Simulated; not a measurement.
# Nb2C3: one candidate of a structure search, part 3 of 3

Where does this trial cell of Nb2C3 go when cell and atoms are let free?

DFT PBE, scalar-relativistic, plane waves, PAW. Earlier steps stand in the parts before.

**6. A further run, with the input changed**

The input, input.yaml:

```yaml
crystal:
  lattice:
    - [4.0352071723, 0.0, 0.0]
    - [0.0, 4.0352071723, 0.0]
    - [0.0, 0.0, 4.0352071723]
  atoms:
    - { symbol: Nb, position: [0.5, 0.5, 0.5] }
    - { symbol: Nb, position: [0.0, 0.0, 0.0] }
    - { symbol: C, position: [0.0, 0.5, 0.5] }
    - { symbol: C, position: [0.5, 0.0, 0.5] }
    - { symbol: C, position: [0.5, 0.5, 0.0] }
basis:
  ecutwfc: "50 eV"
kpoints:
  mp_grid: { grid: [10, 10, 10] }
hamiltonian:
  xc: pbe
scf:
  occupations: { method: gaussian, width: 0.1 }
  max_iter: 80
output:
  forces: true
  eigenvalues: true
  stress: true
relax:
  adjacent_minimum: "off"
  f_tol: 0.01
  max_steps: 80
  cell: { stress_tol: 0.05 }
```

The run is started by

```sh
> dft run input.yaml --threads 1 --pin off --max-ram 2560MiB --backend cpu --events-out ev --progress --plain --runs-dir out
```

The log of the run:

```text
Warning: basis.ecutwfc = 50 eV is below the records' recommended 420 eV, and the density's cutoff is lower with it unless basis.ecutrho_ratio is high enough to keep the records' density cutoff: compare with a run at a higher cutoff
Warning: RAYON_NUM_THREADS=1 ignored (pool sized by the plan → 1); use --threads N
The last accepted step is kept in <dir> (removed where the run ends without a failure and the disk answers)
Engine: dft, x86_64-unknown-linux-gnu
Pseudopotentials: kind: paw
Pseudopotential: Nb, paw, valence charge 13, recommended cutoff 420 eV (normal), Nb.paw
Pseudopotential: C, paw, valence charge 4, recommended cutoff 420 eV (normal), C.paw
Functional definition: PBE
  parameter kappa = 0.804
  parameter beta = 0.06672455060314922
  exchange = pbe_x(kappa = kappa, mu = beta*pi^2/3)
  correlation = pbe_c(beta = beta)
Crystal: 5 atoms, lattice volume = 65.705 Å³
Basis set: ecut = 50 eV, 57 PW (Γ), exchange–correlation on 20×20×20 points (8 copies of the dense FFT grid, shifted against one another)
Bands: 24, of which v1, the nominal top of the filled ones, is band 19 counted from 1 (18 counted from 0)
Symmetry: 48 space group operations
Space group: Pm-3m (ITA 221), of the structure as read, at distance tolerance 4.0e-5 Å
k-points: 56 of 1000
Non-local potential: Nb, projectors of the file, l = 0: 3, l = 1: 2, l = 2: 2, l = 3: 1
Non-local potential: C, projectors of the file, l = 0: 2, l = 1: 2, l = 2: 1
PAW form: soft (Blöchl's): semilocal exchange-correlation on the pseudo side does not see the compensation charge
PAW one-centre angular grid: Nb, 590 points (default); XC on 64 Gauss nodes
PAW one-centre angular grid: C, 110 points (default); XC on 64 Gauss nodes
Initial density: superposition of atomic densities (neutral atoms: chi_scale 0, normalization atom), corrected by the library's trained network
Initial wavefunctions: pseudopotential atomic-orbital guess
Functional: x = pbe(κ = 0.804, μ = 0.2195149727645171), c = pbe(β = 0.06672455060314922)
SCF iter   1: F=—  HF=-9519.895073 eV  |F-HF|=—  |Δ(HF+E_count)|=         —  Δρ=5.90e-1  dr2=2.47e2  ethr=1.77e-3  ⟨swp⟩=1.0  Hψ=2967  notcnv=0
preconditioner: auto → Kerker (q_TF=auto, 2.490 Å⁻¹)  [metal: Δε(μ)=0.051 eV  Ē_g=15.127 eV  σ=0.100 eV  W_gap=0.28  n_scr=18 (ndim 8)  ℏωp=26.6 eV  f_vac=0.003  D(μ)=2.27/eV (n_scr^D=18)]
SCF iter   2: F=—  HF=-9432.899029 eV  |F-HF|=—  |Δ(HF+E_count)|=    8.70e1  Δρ=4.04e-1  dr2=1.23e2  ethr=1.77e-3  ⟨swp⟩=2.4  Hψ=3143  notcnv=0  defer=30
SCF iter   3: F=—  HF=-9341.340612 eV  |F-HF|=—  |Δ(HF+E_count)|=    9.16e1  Δρ=5.19e-2  dr2=2.44e0  ethr=1.77e-3  ⟨swp⟩=3.3  Hψ=3852  notcnv=0  defer=26
SCF iter   4: F=—  HF=-9340.279249 eV  |F-HF|=—  |Δ(HF+E_count)|=    1.06e0  Δρ=1.02e-2  dr2=6.04e-2  ethr=1.77e-3  ⟨swp⟩=2.3  Hψ=2750  notcnv=0  defer=24
SCF iter   5: F=—  HF=-9340.269542 eV  |F-HF|=—  |Δ(HF+E_count)|=   9.71e-3  Δρ=1.80e-3  dr2=2.89e-3  ethr=1.59e-4  ⟨swp⟩=1.7  Hψ=1535  notcnv=0  defer=24
SCF iter   6: F=—  HF=-9340.269104 eV  |F-HF|=—  |Δ(HF+E_count)|=   4.39e-4  Δρ=4.74e-4  dr2=1.22e-4  ethr=7.61e-6  ⟨swp⟩=2.0  Hψ=1656  notcnv=0  defer=24
SCF iter   7: F=—  HF=-9340.269078 eV  |F-HF|=—  |Δ(HF+E_count)|=   2.57e-5  Δρ=3.53e-5  dr2=8.84e-7  ethr=3.22e-7  ⟨swp⟩=1.4  Hψ=1348  notcnv=0  defer=24
SCF iter   8: F=—  HF=-9340.016703 eV  |F-HF|=—  |Δ(HF+E_count)|=   2.52e-1  Δρ=1.45e-4  dr2=2.69e-5  ethr=2.63e-10  ⟨swp⟩=9.2  Hψ=7082  notcnv=0
SCF iter   9: F=—  HF=-9340.016701 eV  |F-HF|=—  |Δ(HF+E_count)|=   1.39e-6  Δρ=1.31e-4  dr2=2.20e-5  ethr=2.33e-9  ⟨swp⟩=1.2  Hψ=1342  notcnv=0
SCF iter  10: F=-9340.016695 eV  HF=-9340.016695 eV  |F-HF|=1.29e-8  |Δ(HF+E_count)|=   6.59e-6  Δρ=6.01e-6  dr2=2.42e-8  ethr=2.63e-10  ⟨swp⟩=2.9  Hψ=5197  notcnv=0
SCF 1 converged in 10 iterations: F = -9340.016695 eV  dr2 = 2.42e-8
relax step   1: F+E_penalty+E_count = -9340.01669453 eV  Δ(F+E_penalty+E_count) = +0.000e0 eV  max|allowed force component| = 1.071e-28 eV/Å  Δτ_max = 0.0000 Å  P = -1134.704 GPa  Ω = 65.705 Å³  (10 SCF iters, dr2 threshold 1.00e-7 eV, accepted)
Crystal: 5 atoms, lattice volume = 56.556 Å³
Basis set: ecut = 50 eV, 33 PW (Γ), exchange–correlation on 20×20×20 points (8 copies of the dense FFT grid, shifted against one another)
Initial density: handed on by an earlier stage of this run
Initial wavefunctions: those handed on with the density
SCF iter   1: F=—  HF=-9407.544143 eV  |F-HF|=—  |Δ(HF+E_count)|=         —  Δρ=5.01e-2  dr2=1.18e0  ethr=3.10e-3  ⟨swp⟩=1.0  Hψ=2967  notcnv=0
preconditioner: auto → Kerker (q_TF=auto, 2.553 Å⁻¹)  [metal: Δε(μ)=0.037 eV  Ē_g=9.409 eV  σ=0.100 eV  W_gap=0.20  n_scr=18 (ndim 8)  ℏωp=23.2 eV  f_vac=0.000  D(μ)=1.72/eV (n_scr^D=18)]
SCF iter   2: F=—  HF=-9407.317273 eV  |F-HF|=—  |Δ(HF+E_count)|=   2.27e-1  Δρ=2.98e-2  dr2=4.31e-1  ethr=3.10e-3  ⟨swp⟩=1.0  Hψ=1792  notcnv=0
SCF iter   3: F=—  HF=-9407.166324 eV  |F-HF|=—  |Δ(HF+E_count)|=   1.51e-1  Δρ=4.46e-3  dr2=1.48e-2  ethr=1.13e-3  ⟨swp⟩=2.0  Hψ=1796  notcnv=0
SCF iter   4: F=—  HF=-9407.158568 eV  |F-HF|=—  |Δ(HF+E_count)|=   7.76e-3  Δρ=1.07e-3  dr2=9.95e-4  ethr=3.89e-5  ⟨swp⟩=1.9  Hψ=1827  notcnv=0  defer=6
SCF iter   5: F=—  HF=-9407.158186 eV  |F-HF|=—  |Δ(HF+E_count)|=   3.82e-4  Δρ=3.37e-4  dr2=5.05e-5  ethr=2.62e-6  ⟨swp⟩=1.9  Hψ=1746  notcnv=0  defer=10
SCF iter   6: F=—  HF=-9407.001599 eV  |F-HF|=—  |Δ(HF+E_count)|=   1.57e-1  Δρ=1.10e-4  dr2=5.23e-6  ethr=1.33e-7  ⟨swp⟩=2.0  Hψ=2382  notcnv=0  defer=26
SCF iter   7: F=—  HF=-9407.001598 eV  |F-HF|=—  |Δ(HF+E_count)|=   1.14e-6  Δρ=6.11e-5  dr2=1.64e-6  ethr=1.38e-8  ⟨swp⟩=1.3  Hψ=1336  notcnv=0  defer=26
SCF iter   8: F=-9407.001598 eV  HF=-9407.001598 eV  |F-HF|=7.07e-9  |Δ(HF+E_count)|=   5.54e-7  Δρ=4.37e-6  dr2=1.16e-8  ethr=1.32e-9  ⟨swp⟩=4.8  Hψ=4938  notcnv=0
SCF 2 converged in 8 iterations: F = -9407.001598 eV  dr2 = 1.16e-8
relax step   2: F+E_penalty+E_count = -9407.00159764 eV  Δ(F+E_penalty+E_count) = -6.698e1 eV  max|allowed force component| = 1.170e-30 eV/Å  Δτ_max = 0.0000 Å  P = -1209.614 GPa  Ω = 56.556 Å³  (8 SCF iters, dr2 threshold 5.00e-7 eV, accepted)
Crystal: 5 atoms, lattice volume = 48.299 Å³
iter 1 solved again at ethr=2.68e-3 eV; its pass at ethr=3.10e-3 eV (dr2=1.02e0 eV) is discarded
SCF iter   1: F=—  HF=-9471.073558 eV  |F-HF|=—  |Δ(HF+E_count)|=         —  Δρ=5.55e-2  dr2=1.02e0  ethr=2.68e-3  ⟨swp⟩=1.0  Hψ=4759  notcnv=0
preconditioner: auto → Kerker (q_TF=auto, 2.621 Å⁻¹)  [metal: Δε(μ)=0.072 eV  Ē_g=10.045 eV  σ=0.100 eV  W_gap=0.39  n_scr=18 (ndim 8)  ℏωp=25.1 eV  f_vac=0.000  D(μ)=1.64/eV (n_scr^D=18)]
SCF iter   2: F=—  HF=-9470.906746 eV  |F-HF|=—  |Δ(HF+E_count)|=   1.67e-1  Δρ=3.20e-2  dr2=3.14e-1  ethr=2.68e-3  ⟨swp⟩=1.1  Hψ=1350  notcnv=0
SCF iter   3: F=—  HF=-9470.817429 eV  |F-HF|=—  |Δ(HF+E_count)|=   8.93e-2  Δρ=4.16e-3  dr2=9.97e-3  ethr=8.27e-4  ⟨swp⟩=1.9  Hψ=1675  notcnv=0
SCF iter   4: F=—  HF=-9470.812797 eV  |F-HF|=—  |Δ(HF+E_count)|=   4.63e-3  Δρ=9.19e-4  dr2=5.72e-4  ethr=2.62e-5  ⟨swp⟩=1.9  Hψ=1865  notcnv=0
SCF iter   5: F=—  HF=-9470.812592 eV  |F-HF|=—  |Δ(HF+E_count)|=   2.05e-4  Δρ=2.66e-4  dr2=3.39e-5  ethr=1.50e-6  ⟨swp⟩=1.9  Hψ=1756  notcnv=0
SCF iter   6: F=—  HF=-9470.716559 eV  |F-HF|=—  |Δ(HF+E_count)|=   9.60e-2  Δρ=1.33e-4  dr2=5.92e-6  ethr=8.91e-8  ⟨swp⟩=2.1  Hψ=2380  notcnv=0
SCF iter   7: F=—  HF=-9470.716558 eV  |F-HF|=—  |Δ(HF+E_count)|=   1.31e-6  Δρ=5.35e-5  dr2=1.07e-6  ethr=1.56e-8  ⟨swp⟩=1.1  Hψ=1350  notcnv=0
SCF iter   8: F=-9470.716558 eV  HF=-9470.716558 eV  |F-HF|=1.00e-8  |Δ(HF+E_count)|=   3.09e-7  Δρ=5.90e-6  dr2=1.59e-8  ethr=1.32e-9  ⟨swp⟩=4.5  Hψ=4172  notcnv=0
SCF 3 converged in 8 iterations: F = -9470.716558 eV  dr2 = 1.59e-8
relax step   3: F+E_penalty+E_count = -9470.71655771 eV  Δ(F+E_penalty+E_count) = -6.371e1 eV  max|allowed force component| = 7.889e-31 eV/Å  Δτ_max = 0.0000 Å  P = -1257.800 GPa  Ω = 48.299 Å³  (8 SCF iters, dr2 threshold 5.00e-7 eV, accepted)
[... 11 lines left out ...]
relax step   4: F+E_penalty+E_count = -9529.05613424 eV  Δ(F+E_penalty+E_count) = -5.834e1 eV  max|allowed force component| = 6.101e-30 eV/Å  Δτ_max = 0.0000 Å  P = -1253.839 GPa  Ω = 40.887 Å³  (6 SCF iters, dr2 threshold 5.00e-7 eV, accepted)
[... 10 lines left out ...]
relax step   5: F+E_penalty+E_count = -9580.54993651 eV  Δ(F+E_penalty+E_count) = -5.149e1 eV  max|allowed force component| = 1.946e-30 eV/Å  Δτ_max = 0.0000 Å  P = -1160.149 GPa  Ω = 34.116 Å³  (6 SCF iters, dr2 threshold 5.00e-7 eV, accepted)
[... 10 lines left out ...]
relax step   6: F+E_penalty+E_count = -9619.79750668 eV  Δ(F+E_penalty+E_count) = -3.925e1 eV  max|allowed force component| = 1.551e-30 eV/Å  Δτ_max = 0.0000 Å  P = -904.450 GPa  Ω = 28.137 Å³  (6 SCF iters, dr2 threshold 5.00e-7 eV, accepted)
[... 11 lines left out ...]
relax step   7: F+E_penalty+E_count = -9641.70262294 eV  Δ(F+E_penalty+E_count) = -2.191e1 eV  max|allowed force component| = 3.008e-29 eV/Å  Δτ_max = 0.0000 Å  P = -364.637 GPa  Ω = 22.901 Å³  (6 SCF iters, dr2 threshold 5.00e-7 eV, accepted)
[... 12 lines left out ...]
relax step   8: F+E_penalty+E_count = -9644.12190039 eV  Δ(F+E_penalty+E_count) = -2.419e0 eV  max|allowed force component| = 3.366e-30 eV/Å  Δτ_max = 0.0000 Å  P = +45.639 GPa  Ω = 20.663 Å³  (6 SCF iters, dr2 threshold 5.00e-7 eV, accepted)
[... 11 lines left out ...]
relax step   9: F+E_penalty+E_count = -9644.15151986 eV  Δ(F+E_penalty+E_count) = -2.962e-2 eV  max|allowed force component| = 4.260e-30 eV/Å  Δτ_max = 0.0000 Å  P = -1.300 GPa  Ω = 20.878 Å³  (6 SCF iters, dr2 threshold 5.00e-7 eV, accepted)
Crystal: 5 atoms, lattice volume = 20.872 Å³
iter 1 solved again at ethr=1.32e-8 eV; its pass at ethr=3.10e-3 eV (dr2=5.02e-6 eV) is discarded
SCF iter   1: F=—  HF=-9644.158146 eV  |F-HF|=—  |Δ(HF+E_count)|=         —  Δρ=2.09e-4  dr2=5.02e-6  ethr=1.32e-8  ⟨swp⟩=1.0  Hψ=4759  notcnv=0
preconditioner: auto → none  [metal: Δε(μ)=0.094 eV  Ē_g=26.693 eV  σ=0.100 eV  W_gap=0.42  n_scr=6 (ndim 8)  ℏωp=47.4 eV  f_vac=0.000  D(μ)=1.62/eV (n_scr^D=18)]
SCF iter   2: F=—  HF=-9644.151544 eV  |F-HF|=—  |Δ(HF+E_count)|=   6.60e-3  Δρ=6.39e-5  dr2=3.91e-7  ethr=1.32e-9  ⟨swp⟩=4.1  Hψ=5918  notcnv=0
iter 3 did not close the SCF: its close was put off for the readings that it lacked (scf_convergence_deferred on its scf_iter line)
SCF iter   3: F=-9644.151544 eV  HF=-9644.151544 eV  |F-HF|=4.64e-9  |Δ(HF+E_count)|=   1.94e-8  Δρ=1.63e-5  dr2=2.03e-8  ethr=1.03e-9  ⟨swp⟩=2.3  Hψ=2349  notcnv=0
iter 4 did not close the SCF: its close was put off for the readings that it lacked (scf_convergence_deferred on its scf_iter line)
SCF iter   4: F=-9644.151544 eV  HF=-9644.151544 eV  |F-HF|=1.36e-10  |Δ(HF+E_count)|=   5.90e-9  Δρ=2.23e-6  dr2=4.39e-10  ethr=5.33e-11  ⟨swp⟩=2.4  Hψ=2314  notcnv=0
iter 5 did not close the SCF: its close was put off for the readings that it lacked (scf_convergence_deferred on its scf_iter line)
SCF iter   5: F=-9644.151544 eV  HF=-9644.151544 eV  |F-HF|=1.82e-12  |Δ(HF+E_count)|=  5.28e-11  Δρ=1.88e-7  dr2=2.17e-12  ethr=1.16e-12  ⟨swp⟩=2.0  Hψ=1892  notcnv=0
SCF iter   6: F=-9644.151544 eV  HF=-9644.151544 eV  |F-HF|=1.82e-12  |Δ(HF+E_count)|=  1.82e-12  Δρ=4.84e-8  dr2=3.69e-13  ethr=1.00e-12  ⟨swp⟩=1.0  Hψ=2913  notcnv=0
SCF 10 converged in 6 iterations: F = -9644.151544 eV  dr2 = 3.69e-13
relax step  10: F+E_penalty+E_count = -9644.15154446 eV  Δ(F+E_penalty+E_count) = -2.460e-5 eV  max|allowed force component| = 2.419e-30 eV/Å  Δτ_max = 0.0000 Å  P = -0.008 GPa  Ω = 20.872 Å³  (6 SCF iters, dr2 threshold 5.00e-7 eV, accepted)
Step failed. What follows is not a result of the run: it is the report of the last solve that finished, which converged after 6 SCF iterations.
Free energy (F): -9644.151544 eV
Harris-Foulkes:  -9644.151544 eV  (|F-HF|=1.82e-12)
Internal energy: -9644.143449 eV  (E = F + TS)
E sigma→0 (E₀):  -9644.147497 eV
Entropy (-TS):   -0.008095 eV (-1.619 meV/atom)
Fermi energy:    48.478256 eV
--- Per-component energies (eV) ---
  E_band       = 833.681185
  E_kinetic    = 1336.278420
  E_local      = -149.939214  (includes V_loc(G=0)·N_el)
  E_nonlocal   = 291.422395
  E_hartree    = 132.940077
  E_xc         = -569.881820
  E_vxc        = -706.340053  (∫ρ·V_xc dr)
  E_paw        = -6412.492354  (= ΣΔE_a)
  E_vpaw       = -203.626891  (= ΣTr[D̂ρ^β])
  E_aug_tail   = 0.006372  (compensation charges beyond the density's cutoff)
  E_ewald      = -4272.477326
  E_smearing   = -0.008095  (= −TS)
  E_closure    = 0.000000  (closes the sum)
  Σ components = -9644.151544   (vs F -9644.151544, Δ=0.00e0)
--- Forces (eV/Å), atoms counted from 1 ---
  atom   1  Nb     0.00000000    -0.00000000     0.00000000
  atom   2  Nb     0.00000000     0.00000000     0.00000000
  atom   3  C     -0.00000000     0.00000000     0.00000000
  atom   4  C      0.00000000     0.00000000    -0.00000000
  atom   5  C     -0.00000000    -0.00000000    -0.00000000
  max |Σ_I F_I| component: 5.52e-30 eV/Å
--- Stress (GPa, compression-positive) ---
       -0.007756       0.000000      -0.000000
        0.000000      -0.007756       0.000000
       -0.000000       0.000000      -0.007756
  P = ⅓ Tr σ = -0.0078 GPa (-0.078 kbar)
--- Band table (eV; the first three rows and the last of 56) ---
  k-point 0: bands = ["-23.1232", "-17.3307", "1.1996", "1.1996", "1.1996", "13.7648", "13.7648", "13.7648", "24.2620", "24.2620", "30.1819", "41.3919", "41.3919", "41.3919", "41.7065", "41.7065", "41.7065", "44.7127", "44.7127", "44.7127", "46.1022", "46.1022", "49.7660", "49.7660"]
  k-point 1: bands = ["-23.0955", "-17.3409", "1.2578", "1.2855", "1.2855", "13.5760", "13.7482", "13.7482", "24.3826", "24.5930", "30.6039", "39.1754", "39.1754", "40.2161", "41.8274", "43.0307", "43.0307", "44.5632", "45.1900", "45.1900", "46.2815", "47.5515", "49.3848", "50.9968"]
  k-point 2: bands = ["-22.9292", "-17.2021", "2.2082", "2.2082", "3.4829", "11.8949", "13.5111", "13.5111", "25.9870", "26.6496", "31.8178", "37.1374", "37.1374", "39.0901", "41.7262", "42.1466", "42.1466", "43.3502", "45.6795", "48.1068", "48.1068", "48.4573", "51.3314", "55.7100"]
  k-point 55: bands = ["-22.6351", "-17.1909", "2.2101", "2.2101", "2.2101", "9.1618", "9.1618", "9.1618", "29.4489", "29.4489", "33.6733", "33.6733", "33.6733", "39.0302", "39.0302", "39.0302", "47.8190", "51.4699", "51.4699", "51.4699", "53.4980", "53.4980", "55.2866", "56.7669"]
End of that report.
this run last wrote the structure of step 10 to <dir>
Error: n_bands = 24 exceeds the smallest per-k basis n_pw = 8 on this cell (volume 20.872 Å³); raise `basis.ecutwfc`, or lower `scf.n_extra_bands` until the run solves fewer than 8 bands, so that the eigensolver has room, keeping enough bands for the occupied states — the relaxation's steps converged, and the SCF that follows them selects its plane waves again on the cell that they reached, which has fewer than the deck's; a deck that raises the cutoff must drop `checkpoint.read` where its state is then refused
  cell:  # Å, volume = 20.8720 Å³
    - [2.7533057750519294, 4.9116229024438025e-33, 9.950638046000717e-34]
    - [6.452366857953589e-33, 2.7533057750519294, 0.0]
    - [1.5086451231033345e-33, 0.0, 2.7533057750519294]
  atoms:
    - { symbol: Nb, position: [0.5, 0.5, 0.5] }
    - { symbol: Nb, position: [3.967402906254188e-35, -2.2770307406819178e-35, 4.9716828399172704e-36] }
    - { symbol: C, position: [1.0430590598146012e-34, 0.5, 0.5] }
    - { symbol: C, position: [0.5, -8.849595455051579e-36, 0.5] }
    - { symbol: C, position: [0.5, 0.5, -4.4745145559252575e-35] }
```

Run time: 13 s. Hardware: 1 thread of AMD EPYC (Zen 3), shared host; peak memory 0.29 GiB.

Residual by cycle in both runs. The quantity is the density residual dr2, in eV.

```tsv
cycle	this run	step 5
1	5.0e-6	4.6e-9
2	3.9e-7	1.6e-9
3	2.0e-8	5.8e-10
4	4.4e-10	8.0e-12
5	2.2e-12	1.0e-12
6	3.7e-13	2.2e-13
7	-	2.6e-14
8	-	1.4e-15
```

**7. Reading the log**

Its numbers are not properties of the system.

Look at the input: basis.ecutwfc is 50 eV. The cutoff lies far under what these potentials need. The potentials' recommended cutoff is 420 eV.

The cure: set basis.ecutwfc to 420.

**8. What came out**

What follows sums up all 3 parts. Changes of volume or cell count from the first structure of part 1.

```
                              quantity                                                                      value
symmetry at the end (tolerance 0.05 Å)                                                space group Pm-3m (No. 221)
                     conventional cell  a = 4.036 Å, b = 4.036 Å, c = 4.036 Å, α = 90.00°, β = 90.00°, γ = 90.00°
                                volume                                                              13.15 Å³/atom
              energy over the elements                                                              +1.77 eV/atom
                       gap on the mesh                                                               none (metal)
```

In words: The space group Pm-3m (No. 221) is kept, and the volume per atom shrinks by 20.6 % from the first guess. With a positive formation energy it can't be a ground state. No finished test with a distortion of lower symmetry is shown, so the end may be a saddle point. Other magnetic orders were not searched.
